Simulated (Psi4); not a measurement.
**AuBr (bromogold) at DSD-PBEPBE/def2-QZVP (core potential, density fitting for correlation)**

What is the energy change on altering one bond length of AuBr (bromogold) at DSD-PBEPBE/def2-QZVP (core potential, density fitting for correlation)? 

The results are computed with Psi4 1.11.

1 further run of the same task is left out (set aside as unsound or not needed).

### 1 Starting point

The species is AuBr (2 atoms), meant as a singlet with charge 0. SMILES: `[Br][Au]`. The coordinates come from a PBE0-D4/def2-TZVP relaxation.

Bond lengths: Br1–Au2 2.350 Å.

### 2 A single-point energy at DSD-PBEPBE/def2-QZVP (core potential, density fitting for correlation)

calc.in

```
memory 1.6 GB

molecule {
  Br     1.015100    -0.384900     0.506300
  Au    -0.985700     0.324700    -0.502200
  no_reorient
  no_com
}

set {
  scf_type        pk
  num_frozen_docc 9
}

e_tot, wfn = energy("dsd-pbepbe/def2-QZVP", return_wfn=True)
```

Started as:

```sh
$ psi4 calc.in calc.out -n 1
```

calc.out:

```text
[...]
    !!!  WARNING: ECP capability is in beta. Please check occupations closely.  !!!
[...]
  Running in c1 symmetry.
[...]
  Nuclear repulsion =  149.728201059582119
[...]
  Multiplicity = 1
[...]
  Nalpha       = 27
  Nbeta        = 27
[...]
    Number of basis functions: 147
[...]
   @RKS iter   1: -2707.99431385574280   -1.56043e+00   1.32254e-02 ADIIS/DIIS
[...]
   @RKS iter  10: -2708.44439748130208   -8.66298e-08   2.06463e-07 DIIS
[...]
    Orbital Energies [Eh]
    ---------------------
    Doubly Occupied:
       1A   -487.468306     2A    -64.198141     3A    -57.709874
       4A    -57.708196     5A    -57.708196     6A     -9.414810
       7A     -7.099367     8A     -7.092892     9A     -7.092892
      10A     -4.552499    11A     -2.969857    12A     -2.967306
      13A     -2.967306    14A     -2.960578    15A     -2.960567
      16A     -2.645982    17A     -2.635264    18A     -2.635264
      19A     -0.892748    20A     -0.493435    21A     -0.476115
      22A     -0.476115    23A     -0.448375    24A     -0.448374
      25A     -0.364295    26A     -0.343808    27A     -0.343808
[...]
  @RKS Final Energy: -2708.44439748130208
   => Energetics <=
    Nuclear Repulsion Energy =            149.7282010595821191
    One-Electron Energy =               -4121.5232048323259733
    Two-Electron Energy =                1292.9557063539371029
    DFT Exchange-Correlation Energy =     -29.6051000624957652
    Empirical Dispersion Energy =           0.0000000000000000
    VV10 Nonlocal Energy =                  0.0000000000000000
    Total Energy =                      -2708.4443974813020759
[...]
 Multipole Moments:
 ------------------------------------------------------------------------------------
     Multipole            Electronic (a.u.)      Nuclear  (a.u.)        Total (a.u.)
 ------------------------------------------------------------------------------------
 L = 1.  Multiply by 2.5417464519 to convert [e a0] to [Debye]
 Dipole X            :        -33.2953748           31.7477769           -1.5475980
 Dipole Y            :         14.3480268          -13.7991581            0.5488687
 Dipole Z            :        -16.2355674           15.4555031           -0.7800643
 Magnitude           :                                                    1.8179155
[...]
```

Wall time 16 s (1 thread of Intel Xeon Platinum 8488C (Sapphire Rapids), shared host); peak memory 1.3 GiB.

### 3 The distorted shape, same level

input.in

```
memory 1600 MB

molecule geom {
  0 1
  Br
  Au 1 R2

  R2 = 2.559839
  no_reorient
  no_com
}

set {
  scf_type pk
  num_frozen_docc 9
}

energy("dsd-pbepbe/def2-QZVP")
```

Started as:

```sh
$ psi4 input.in input.out -n 1
```

input.out:

```text
[...]
    !!!  WARNING: ECP capability is in beta. Please check occupations closely.  !!!
[...]
  Running in c2v symmetry.
[...]
  Nuclear repulsion =  137.470694483344460
[...]
  Multiplicity = 1
[...]
  Nalpha       = 27
  Nbeta        = 27
[...]
    Number of basis functions: 147
[...]
   @RKS iter   1: -2707.98218838878211   -1.67418e+00   2.42548e-02 ADIIS/DIIS
[...]
   @RKS iter  10: -2708.43881164262166   -1.68541e-07   6.04082e-07 DIIS
[...]
    Orbital Energies [Eh]
    ---------------------
    Doubly Occupied:
       1A1  -487.459839     2A1   -64.189268     3A1   -57.701100
       1B2   -57.699317     1B1   -57.699317     4A1    -9.405312
       5A1    -7.089765     2B2    -7.083330     2B1    -7.083330
       6A1    -4.552418     7A1    -2.960167     3B2    -2.957769
       3B1    -2.957769     1A2    -2.950988     8A1    -2.950979
       9A1    -2.643640     4B2    -2.637526     4B1    -2.637526
      10A1    -0.873439    11A1    -0.477012     5B1    -0.466482
       5B2    -0.466482    12A1    -0.452449     2A2    -0.452446
      13A1    -0.361107     6B1    -0.341450     6B2    -0.341450
[...]
  @RKS Final Energy: -2708.43881164262166
   => Energetics <=
    Nuclear Repulsion Energy =            137.4706944833444595
    One-Electron Energy =               -4097.3680332914827886
    Two-Electron Energy =                1281.0549468109952613
    DFT Exchange-Correlation Energy =     -29.5964196454776918
    Empirical Dispersion Energy =           0.0000000000000000
    VV10 Nonlocal Energy =                  0.0000000000000000
    Total Energy =                      -2708.4388116426212036
[...]
 Multipole Moments:
 ------------------------------------------------------------------------------------
     Multipole            Electronic (a.u.)      Nuclear  (a.u.)        Total (a.u.)
 ------------------------------------------------------------------------------------
 L = 1.  Multiply by 2.5417464519 to convert [e a0] to [Debye]
 Dipole X            :          0.0000000            0.0000000            0.0000000
 Dipole Y            :          0.0000000            0.0000000            0.0000000
 Dipole Z            :         96.6757099          -94.5856460            2.0900639
 Magnitude           :                                                    2.0900639
[...]
```

Run time: 20 s. Hardware: 1 thread of Intel Xeon Platinum 8488C (Sapphire Rapids), shared host; peak memory 1.3 GiB.

### 4 Summary of results

Level: DSD-PBEPBE/def2-QZVP (core potential, density fitting for correlation), 9 core orbitals frozen.

| quantity | value |
| --- | --- |
| first shape: total energy | -2708.95020 Eh |
| first shape: HOMO energy (SCF part's orbitals) | -9.36 eV |
| first shape: LUMO energy (SCF part's orbitals) | -1.80 eV |
| first shape: HOMO–LUMO gap (SCF part's orbitals) | 7.56 eV |
| distorted shape: total energy | -2708.93906 Eh |
| distorted shape: HOMO energy (SCF part's orbitals) | -9.29 eV |
| distorted shape: LUMO energy (SCF part's orbitals) | -2.17 eV |
| distorted shape: HOMO–LUMO gap (SCF part's orbitals) | 7.12 eV |
| energy change with the Br1–Au2 bond stretched from 2.350 to 2.560 Å | 0.303 eV |

**Reading.** With the Br1–Au2 bond stretched from 2.350 to 2.560 Å the energy rises by 0.30 eV (29.3 kJ/mol). The first shape isn't relaxed at this level, so the change isn't measured from a minimum.
